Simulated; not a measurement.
# NbSb: what the functional changes

How much do pressure and electronic structure of NbSb hang on the functional? The cell is held and solved under LDA, PBEsol, r²SCAN. Some runs scale the volume too.

Method: DFT, scalar-relativistic, functionals as named in each step.

1 further run of the same task is left out (set aside as unsound or not needed).

### 1 The structure to begin with

Symmetry: F-43m, No. 216, cubic system. The conventional cell has a = 6.294 Å, b = 6.294 Å, c = 6.294 Å, α = 90.00°, β = 90.00°, γ = 90.00°. Nb (site symmetry -43m) has 4 Sb at 2.73 Å as nearest neighbours. Sb (site symmetry -43m) is surrounded by 4 Nb at 2.73 Å.

As a file:

```cif
data_structure
_symmetry_space_group_name_H-M 'F-43m'
_symmetry_Int_Tables_number 216
_cell_length_a 6.2941
_cell_length_b 6.2941
_cell_length_c 6.2941
_cell_angle_alpha 90.000
_cell_angle_beta 90.000
_cell_angle_gamma 90.000
_cell_volume 249.34
loop_
_atom_site_label
_atom_site_type_symbol
_atom_site_symmetry_multiplicity
_atom_site_Wyckoff_symbol
_atom_site_fract_x
_atom_site_fract_y
_atom_site_fract_z
_atom_site_occupancy
Nb1 Nb 4 a 0.00000 0.00000 0.00000 1
Sb1 Sb 4 d 0.25000 0.25000 0.75000 1
```

The file gives the conventional cell by its symmetry; the runs use the cell typed in the input.

Atoms are numbered in the order of the input: Nb1, Sb2.

### 2 LDA, LAPW

The input, input.yaml:

```yaml
crystal:
  lattice:
    - [0.0, 3.1470348721, 3.1470348721]
    - [3.1470348721, 0.0, 3.1470348721]
    - [3.1470348721, 3.1470348721, 0.0]
  atoms:
    - { symbol: Nb, position: [0.0, 0.0, 0.0] }
    - { symbol: Sb, position: [0.25, 0.25, 0.25] }
kpoints:
  mp_grid: { grid: [10, 10, 10] }
  band_path:
    path:
      - [0.0, 0.0, 0.0]
      - [-0.5, -0.5, 0.0]
      - [-0.375, -0.375, 0.25]
      - [-0.375, 0.0, 0.375]
      - [0.0, 0.0, 0.0]
      - [0.0, 0.0, 0.5]
      - [-0.5, -0.25, 0.25]
      - [-0.5, -0.5, 0.0]
    npoints: 5
scf:
  occupations: { method: fermi_dirac, width: 0.05 }
hamiltonian:
  xc: lda
  pseudopotentials: { kind: all_electron, lapw: { basis_error: 0.001 } }
output:
  forces: true
  stress: true
  eigenvalues: true
```

The program printed, cut to the lines that bear on the results:

```text
LAPW: plane waves up to 8.190 Å⁻¹, error target 1.0e-3 eV per atom; small_component_spin mean_spin; Nb in spheres of 1.329 Å, 29 of its electrons in bands, Dirac shells []; Sb in spheres of 1.397 Å, 23 of its electrons in bands, Dirac shells []
[...]
Pseudopotentials: kind: all_electron
Pseudopotential: Nb, LAPW, valence charge 29, Koelling and Harmon's equation, gaussian nucleus
Pseudopotential: Sb, LAPW, valence charge 23, Koelling and Harmon's equation, gaussian nucleus
Functional definition: SPW92
[...]
Crystal: 2 atoms, lattice volume = 62.335 Å³
Basis set: ecut = 255.58365763947842 eV, 561 PW (Γ), exchange–correlation at level 2
Bands: 32, of which v1, the nominal top of the filled ones, is band 26 counted from 1 (25 counted from 0)
Symmetry: 24 space group operations
Space group: F-43m (ITA 216), of the structure as read, at distance tolerance 4.0e-5 Å
k-points: 47 of 1000 (time reversal used)
[...]
SCF iter   1: F=—  HF=-280054.675096 eV  |F-HF|=—  |Δ(HF+E_count)|=         —  Δρ=4.39e-2  dr2=2.32e0  ethr=4.46e-3  ⟨swp⟩=2.0  Hψ=9283  notcnv=0
[...]
the basis was enlarged: its passes take 159.1 KiB over the memory plan, 1 of 1 planned eigensolver slots
[...]
SCF iter   8: F=-280053.813877 eV  HF=-280053.813877 eV  |F-HF|=4.46e-8  |Δ(HF+E_count)|=   1.24e-7  Δρ=6.60e-6  dr2=4.42e-8  ethr=9.51e-10  ⟨swp⟩=2.9  Hψ=4437  notcnv=0
[...]
NSCF: frozen V_eff on 36 k-points
SCF converged after 8 iterations
Free energy (F): -280053.813877 eV
[...]
E sigma→0 (E₀):  -280053.797934 eV
Entropy (-TS):   -0.031887 eV (-15.944 meV/atom)
Fermi energy:    10.684103 eV
[...]
--- Forces (eV/Å), atoms counted from 1 ---
  atom   1  Nb     0.00000000    -0.00000000    -0.00000000
  atom   2  Sb    -0.00000000     0.00000000     0.00000000
[...]
--- Stress (GPa, compression-positive) ---
       -4.299354      -0.000000       0.000000
       -0.000000      -4.299354      -0.000000
        0.000000      -0.000000      -4.299354
  P = ⅓ Tr σ = -4.2994 GPa (-42.994 kbar)
--- Band table (eV; the first three rows and the last of 47) ---
[...]
```

It took 36 s on 1 thread, shared host.

Read from it: pressure -4.30 GPa; no gap.

### 3 LDA, PAW

Edit input.yaml of step 2 so:

```diff
@@ -25,3 +25,3 @@
   xc: lda
-  pseudopotentials: { kind: all_electron, lapw: { basis_error: 0.001 } }
+  pseudopotentials: { kind: paw }
 output:
@@ -30 +30,2 @@
   eigenvalues: true
+  efg: { contact_densities: true }
```

The program printed, cut to the lines that bear on the results:

```text
Nb, Sb: output.efg is read without spin–orbit coupling, which moves field gradients at and beside such atoms by some per cent and up to a factor of two; PAW files take it under magnetization.noncollinear and magnetization.spin_orbit
[...]
Pseudopotentials: kind: paw
Pseudopotential: Nb, paw, valence charge 13, recommended cutoff 420 eV (normal)
Pseudopotential: Sb, paw, valence charge 15, recommended cutoff 420 eV (normal)
[... 1 set-up line as earlier in the session ...]
[...]
Crystal: 2 atoms, lattice volume = 62.335 Å³
Basis set: ecut = 420 eV, 1243 PW (Γ)
Bands: 18, of which v1, the nominal top of the filled ones, is band 14 counted from 1 (13 counted from 0)
[... 2 set-up lines as earlier in the session ...]
k-points: 47 of 1000 (time reversal used)
[...]
  atom   1  Nb     0.00000000     0.00000000    -0.00000000
  atom   2  Sb    -0.00000000     0.00000000    -0.00000000
[...]
--- Stress (GPa, compression-positive) ---
       -4.309858       0.000000      -0.000000
        0.000000      -4.309858      -0.000000
       -0.000000       0.000000      -4.309858
  P = ⅓ Tr σ = -4.3099 GPa (-43.099 kbar)
--- PAW observables at the nuclei: V_zz in 10²¹ V/m², potentials from the cell's mean, atoms counted from 1 ---
  atom   1  Nb V_zz =    -0.000000   η = 0.0000   by run symmetry: forbidden
            electrostatic potential = -6134.855877 V   contact ρ = 538565.657730 e/Å³
  atom   2  Sb V_zz =    +0.000000   η = 0.0000   by run symmetry: forbidden
            electrostatic potential = -8408.807474 V   contact ρ = 1344711.407691 e/Å³
--- Band table (eV; the first three rows and the last of 47) ---
  k-point 0: bands = ["-46.4833", "-22.6386", "-22.6386", "-22.6386", "-19.5143", "-19.5143", "-19.5056", "-19.5056", "-19.5056", "-1.3314", "6.1454", "6.1454", "6.1454", "8.8078", "8.8078", "11.5202", "13.8732", "13.8732"]
[...]
```

Run time: 9.4 s. Hardware: 1 thread, shared host.

Result: pressure -4.31 GPa; no gap.

### 4 PBEsol, LAPW

Edit input.yaml of step 3 so:

```diff
@@ -24,4 +24,4 @@
 hamiltonian:
-  xc: lda
-  pseudopotentials: { kind: paw }
+  xc: pbesol
+  pseudopotentials: { kind: all_electron, lapw: { basis_error: 0.001 } }
 output:
@@ -30,2 +30 @@
   eigenvalues: true
-  efg: { contact_densities: true }
```

The program printed, cut to the lines that bear on the results:

```text
LAPW: plane waves up to 8.195 Å⁻¹, error target 1.0e-3 eV per atom; small_component_spin mean_spin; Nb in spheres of 1.330 Å, 29 of its electrons in bands, Dirac shells []; Sb in spheres of 1.395 Å, 23 of its electrons in bands, Dirac shells []
[...]
[... 3 set-up lines as earlier in the session ...]
Functional definition: PBEsol
[...]
Crystal: 2 atoms, lattice volume = 62.335 Å³
Basis set: ecut = 255.87999250170412 eV, 561 PW (Γ), exchange–correlation at level 2
Bands: 32, of which v1, the nominal top of the filled ones, is band 26 counted from 1 (25 counted from 0)
[... 2 set-up lines as earlier in the session ...]
[...]
the basis was enlarged: its passes take 295.9 KiB over the memory plan, 1 of 1 planned eigensolver slots
[...]
SCF iter   8: F=-280178.725460 eV  HF=-280178.725460 eV  |F-HF|=6.16e-8  |Δ(HF+E_count)|=   2.54e-7  Δρ=7.54e-6  dr2=6.06e-8  ethr=1.49e-9  ⟨swp⟩=3.0  Hψ=4495  notcnv=0
[...]
NSCF: frozen V_eff on 36 k-points
SCF converged after 8 iterations
Free energy (F): -280178.725460 eV
[...]
E sigma→0 (E₀):  -280178.709680 eV
Entropy (-TS):   -0.031558 eV (-15.779 meV/atom)
Fermi energy:    10.835398 eV
[...]
--- Forces (eV/Å), atoms counted from 1 ---
  atom   1  Nb     0.00000000    -0.00000000    -0.00000000
  atom   2  Sb    -0.00000000     0.00000000     0.00000000
[...]
--- Stress (GPa, compression-positive) ---
       -2.715178      -0.000000       0.000000
       -0.000000      -2.715178      -0.000000
        0.000000      -0.000000      -2.715178
  P = ⅓ Tr σ = -2.7152 GPa (-27.152 kbar)
--- Band table (eV; the first three rows and the last of 47) ---
[...]
```

Wall time 36 s (1 thread, shared host).

This run gives: pressure -2.72 GPa; no gap.

### 5 PBEsol, PAW

Edit input.yaml of step 4 so:

```diff
@@ -25,3 +25,3 @@
   xc: pbesol
-  pseudopotentials: { kind: all_electron, lapw: { basis_error: 0.001 } }
+  pseudopotentials: { kind: paw }
 output:
@@ -30 +30,2 @@
   eigenvalues: true
+  efg: { contact_densities: true }
```

The program printed, cut to the lines that bear on the results:

```text
Nb, Sb: output.efg is read without spin–orbit coupling, which moves field gradients at and beside such atoms by some per cent and up to a factor of two; PAW files take it under magnetization.noncollinear and magnetization.spin_orbit
[...]
[... 4 set-up lines as earlier in the session ...]
[...]
Crystal: 2 atoms, lattice volume = 62.335 Å³
Basis set: ecut = 420 eV, 1243 PW (Γ), exchange–correlation on 60×60×60 points (8 copies of the dense FFT grid, shifted against one another)
Bands: 18, of which v1, the nominal top of the filled ones, is band 14 counted from 1 (13 counted from 0)
[... 2 set-up lines as earlier in the session ...]
[...]
  atom   1  Nb     0.00000000    -0.00000000     0.00000000
  atom   2  Sb    -0.00000000     0.00000000    -0.00000000
[...]
--- Stress (GPa, compression-positive) ---
       -2.713906      -0.000000      -0.000000
        0.000000      -2.713906       0.000000
       -0.000000       0.000000      -2.713906
  P = ⅓ Tr σ = -2.7139 GPa (-27.139 kbar)
--- PAW observables at the nuclei: V_zz in 10²¹ V/m², potentials from the cell's mean, atoms counted from 1 ---
  atom   1  Nb V_zz =    +0.000000   η = 0.0000   by run symmetry: forbidden
            electrostatic potential = -6134.542503 V   contact ρ = 540025.726284 e/Å³
  atom   2  Sb V_zz =    +0.000000   η = 0.0000   by run symmetry: forbidden
            electrostatic potential = -8408.855264 V   contact ρ = 1348123.442380 e/Å³
--- Band table (eV; the first three rows and the last of 47) ---
  k-point 0: bands = ["-46.3841", "-22.5199", "-22.5199", "-22.5199", "-19.3909", "-19.3909", "-19.3820", "-19.3820", "-19.3820", "-1.1385", "6.2903", "6.2903", "6.2903", "8.9658", "8.9658", "11.6952", "14.0428", "14.0428"]
[...]
```

Wall time 9.7 s (1 thread, shared host).

This run gives: pressure -2.71 GPa; no gap.

### 6 r²SCAN, LAPW

Edit input.yaml of step 5 so:

```diff
@@ -24,4 +24,4 @@
 hamiltonian:
-  xc: pbesol
-  pseudopotentials: { kind: paw }
+  xc: r2scan
+  pseudopotentials: { kind: all_electron, lapw: { basis_error: 0.001 } }
 output:
@@ -30,2 +30 @@
   eigenvalues: true
-  efg: { contact_densities: true }
```

The program printed, cut to the lines that bear on the results:

```text
LAPW: plane waves up to 8.195 Å⁻¹, error target 1.0e-3 eV per atom; small_component_spin mean_spin; Nb in spheres of 1.331 Å, 29 of its electrons in bands, Dirac shells []; Sb in spheres of 1.395 Å, 23 of its electrons in bands, Dirac shells []
[...]
[... 3 set-up lines as earlier in the session ...]
Functional definition: r2SCAN
[...]
Crystal: 2 atoms, lattice volume = 62.335 Å³
Basis set: ecut = 255.85724095841957 eV, 561 PW (Γ), exchange–correlation at level 3
Bands: 32, of which v1, the nominal top of the filled ones, is band 26 counted from 1 (25 counted from 0)
[... 2 set-up lines as earlier in the session ...]
[...]
the basis was enlarged: its passes take 1016.3 KiB over the memory plan, 1 of 1 planned eigensolver slots
[...]
SCF iter   9: F=-280352.346535 eV  HF=-280352.346535 eV  |F-HF|=1.40e-9  |Δ(HF+E_count)|=   2.85e-8  Δρ=1.49e-6  dr2=1.80e-9  dr2_τ=1.09e-8  ethr=2.25e-10  ⟨swp⟩=3.0  Hψ=4578  notcnv=0
[...]
NSCF: frozen V_eff on 36 k-points
SCF converged after 9 iterations
Free energy (F): -280352.346535 eV
[...]
E sigma→0 (E₀):  -280352.331277 eV
Entropy (-TS):   -0.030516 eV (-15.258 meV/atom)
Fermi energy:    11.036890 eV
[...]
--- Forces (eV/Å), atoms counted from 1 ---
  atom   1  Nb     0.00000000    -0.00000000    -0.00000000
  atom   2  Sb    -0.00000000     0.00000000    -0.00000000
[...]
--- Stress (GPa, compression-positive) ---
       -0.805368      -0.000000       0.000000
       -0.000000      -0.805368      -0.000000
        0.000000      -0.000000      -0.805368
  P = ⅓ Tr σ = -0.8054 GPa (-8.054 kbar)
--- Band table (eV; the first three rows and the last of 47) ---
[...]
```

Wall time 46 s (1 thread, shared host).

Result: pressure -0.81 GPa; no gap.

### 7 r²SCAN, PAW

Edit input.yaml of step 6 so:

```diff
@@ -25,3 +25,3 @@
   xc: r2scan
-  pseudopotentials: { kind: all_electron, lapw: { basis_error: 0.001 } }
+  pseudopotentials: { kind: paw }
 output:
@@ -30 +30,2 @@
   eigenvalues: true
+  efg: { contact_densities: true }
```

The program printed, cut to the lines that bear on the results:

```text
Nb, Sb: output.efg is read without spin–orbit coupling, which moves field gradients at and beside such atoms by some per cent and up to a factor of two; PAW files take it under magnetization.noncollinear and magnetization.spin_orbit
[...]
[... 1 set-up line as earlier in the session ...]
Pseudopotential: Nb, paw, valence charge 13, recommended cutoff 500 eV (meta_gga)
Pseudopotential: Sb, paw, valence charge 15, recommended cutoff 500 eV (meta_gga)
[... 1 set-up line as earlier in the session ...]
[...]
Crystal: 2 atoms, lattice volume = 62.335 Å³
Basis set: ecut = 500 eV, 1591 PW (Γ), exchange–correlation on 144×144×144 points (64 copies of the dense FFT grid, shifted against one another)
Bands: 18, of which v1, the nominal top of the filled ones, is band 14 counted from 1 (13 counted from 0)
[... 2 set-up lines as earlier in the session ...]
[...]
  atom   1  Nb     0.00000000    -0.00000000    -0.00000000
  atom   2  Sb    -0.00000000     0.00000000    -0.00000000
[...]
--- Stress (GPa, compression-positive) ---
       -0.793740       0.000000      -0.000000
        0.000000      -0.793740      -0.000000
       -0.000000       0.000000      -0.793740
  P = ⅓ Tr σ = -0.7937 GPa (-7.937 kbar)
--- PAW observables at the nuclei: V_zz in 10²¹ V/m², potentials from the cell's mean, atoms counted from 1 ---
  atom   1  Nb V_zz =    -0.000000   η = 0.0000   by run symmetry: forbidden
            electrostatic potential = -6133.805943 V   contact ρ = 540510.000422 e/Å³
  atom   2  Sb V_zz =    +0.000000   η = 0.0000   by run symmetry: forbidden
            electrostatic potential = -8409.357763 V   contact ρ = 1349203.042728 e/Å³
--- Band table (eV; the first three rows and the last of 47) ---
  k-point 0: bands = ["-48.2317", "-23.6290", "-23.6290", "-23.6290", "-20.1179", "-20.1179", "-20.1115", "-20.1115", "-20.1115", "-1.4567", "6.1718", "6.1718", "6.1718", "9.2076", "9.2076", "12.3942", "14.3772", "14.3772"]
[...]
```

Wall time 22 s (1 thread, shared host).

In short: pressure -0.79 GPa; no gap.

### 8 r²SCAN, LAPW, volume × 1.04

The input, input.yaml:

```yaml
crystal:
  lattice:
    - [0.0, 3.1884479748, 3.1884479748]
    - [3.1884479748, 0.0, 3.1884479748]
    - [3.1884479748, 3.1884479748, 0.0]
  atoms:
    - { symbol: Nb, position: [0.0, 0.0, 0.0] }
    - { symbol: Sb, position: [0.25, 0.25, 0.25] }
kpoints:
  mp_grid: { grid: [10, 10, 10] }
scf:
  occupations: { method: fermi_dirac, width: 0.05 }
hamiltonian:
  xc: r2scan
  pseudopotentials: { kind: all_electron, lapw: { basis_error: 0.001 } }
output:
  forces: true
  stress: true
  eigenvalues: true
```

The program printed, cut to the lines that bear on the results:

```text
LAPW: plane waves up to 8.074 Å⁻¹, error target 1.0e-3 eV per atom; small_component_spin mean_spin; Nb in spheres of 1.350 Å, 29 of its electrons in bands, Dirac shells []; Sb in spheres of 1.411 Å, 23 of its electrons in bands, Dirac shells []
[...]
[... 4 set-up lines as earlier in the session ...]
[...]
Crystal: 2 atoms, lattice volume = 64.829 Å³
Basis set: ecut = 248.37900440397473 eV, 561 PW (Γ), exchange–correlation at level 3
Bands: 32, of which v1, the nominal top of the filled ones, is band 26 counted from 1 (25 counted from 0)
[... 2 set-up lines as earlier in the session ...]
[...]
the basis was enlarged: its passes take 990.8 KiB over the memory plan, 1 of 1 planned eigensolver slots
[...]
SCF iter   9: F=-280352.313884 eV  HF=-280352.313884 eV  |F-HF|=2.15e-9  |Δ(HF+E_count)|=   3.39e-8  Δρ=1.82e-6  dr2=3.11e-9  dr2_τ=1.41e-8  ethr=3.33e-10  ⟨swp⟩=3.0  Hψ=4566  notcnv=0
[...]
SCF converged after 9 iterations
Free energy (F): -280352.313884 eV
[...]
E sigma→0 (E₀):  -280352.297315 eV
Entropy (-TS):   -0.033139 eV (-16.570 meV/atom)
Fermi energy:    10.471490 eV
[...]
--- Forces (eV/Å), atoms counted from 1 ---
  atom   1  Nb     0.00000000    -0.00000000    -0.00000000
  atom   2  Sb    -0.00000000     0.00000000    -0.00000000
[...]
--- Stress (GPa, compression-positive) ---
       -3.301596       0.000000       0.000000
        0.000000      -3.301596      -0.000000
        0.000000      -0.000000      -3.301596
  P = ⅓ Tr σ = -3.3016 GPa (-33.016 kbar)
--- Band table (eV; the first three rows and the last of 47) ---
[...]
```

Wall time 41 s (1 thread, shared host).

Read from it: pressure -3.30 GPa; no gap.

### 9 r²SCAN, PAW, volume × 1.04

Edit input.yaml of step 8 so:

```diff
@@ -14,3 +14,3 @@
   xc: r2scan
-  pseudopotentials: { kind: all_electron, lapw: { basis_error: 0.001 } }
+  pseudopotentials: { kind: paw }
 output:
@@ -19 +19,2 @@
   eigenvalues: true
+  efg: { contact_densities: true }
```

The program printed, cut to the lines that bear on the results:

```text
Nb, Sb: output.efg is read without spin–orbit coupling, which moves field gradients at and beside such atoms by some per cent and up to a factor of two; PAW files take it under magnetization.noncollinear and magnetization.spin_orbit
[...]
[... 4 set-up lines as earlier in the session ...]
[...]
Crystal: 2 atoms, lattice volume = 64.829 Å³
Basis set: ecut = 500 eV, 1639 PW (Γ), exchange–correlation on 144×144×144 points (64 copies of the dense FFT grid, shifted against one another)
Bands: 18, of which v1, the nominal top of the filled ones, is band 14 counted from 1 (13 counted from 0)
[... 2 set-up lines as earlier in the session ...]
[...]
  atom   1  Nb     0.00000000    -0.00000000     0.00000000
  atom   2  Sb    -0.00000000     0.00000000     0.00000000
[...]
--- Stress (GPa, compression-positive) ---
       -3.292123      -0.000000      -0.000000
        0.000000      -3.292123      -0.000000
       -0.000000       0.000000      -3.292123
  P = ⅓ Tr σ = -3.2921 GPa (-32.921 kbar)
--- PAW observables at the nuclei: V_zz in 10²¹ V/m², potentials from the cell's mean, atoms counted from 1 ---
  atom   1  Nb V_zz =    +0.000000   η = 0.0000   by run symmetry: forbidden
            electrostatic potential = -6133.133601 V   contact ρ = 540509.241472 e/Å³
  atom   2  Sb V_zz =    -0.000000   η = 0.0000   by run symmetry: forbidden
            electrostatic potential = -8408.770775 V   contact ρ = 1349203.017131 e/Å³
--- Band table (eV; the first three rows and the last of 47) ---
  k-point 0: bands = ["-48.7857", "-24.1623", "-24.1623", "-24.1623", "-20.5914", "-20.5914", "-20.5903", "-20.5903", "-20.5903", "-1.8020", "5.7686", "5.7686", "5.7686", "8.7178", "8.7178", "11.7346", "13.6481", "13.6481"]
[...]
```

It took 17 s on 1 thread, shared host.

Result: pressure -3.29 GPa; no gap.

### 10 Functionals side by side

| run | pressure (GPa) | SCF cycles, all passes |
| --- | --- | --- |
| LDA, LAPW | -4.30 | 8 |
| LDA, PAW | -4.31 | 7 |
| PBEsol, LAPW | -2.72 | 8 |
| PBEsol, PAW | -2.71 | 6 |
| r²SCAN, LAPW | -0.81 | 9 |
| r²SCAN, PAW | -0.79 | 7 |
| r²SCAN, LAPW, volume × 1.04 | -3.30 | 9 |
| r²SCAN, PAW, volume × 1.04 | -3.29 | 7 |

### 11 Summary of results

| quantity | value |
| --- | --- |
| pressure, LDA (LAPW) | -4.30 GPa |
| pressure, PBEsol (LAPW) | -2.72 GPa |
| pressure, r²SCAN (LAPW) | -0.81 GPa |
| pressure, r²SCAN, LAPW, volume × 1.04 | -3.30 GPa |

In words: LAPW pressures run LDA (-4.3 GPa) < PBEsol (-2.7 GPa) < r²SCAN (-0.8 GPa); a lower pressure means a smaller equilibrium volume. A straight line through the two r²SCAN volumes puts zero pressure near 30.77 Å³/atom. Over the pairs set side by side here (LDA, PBEsol, r²SCAN, r²SCAN), PAW stays within 0.01 GPa of LAPW. Spin-orbit coupling is left out, though the cell holds Sb; in elements this heavy it can shift bands and gaps by tenths of an eV.
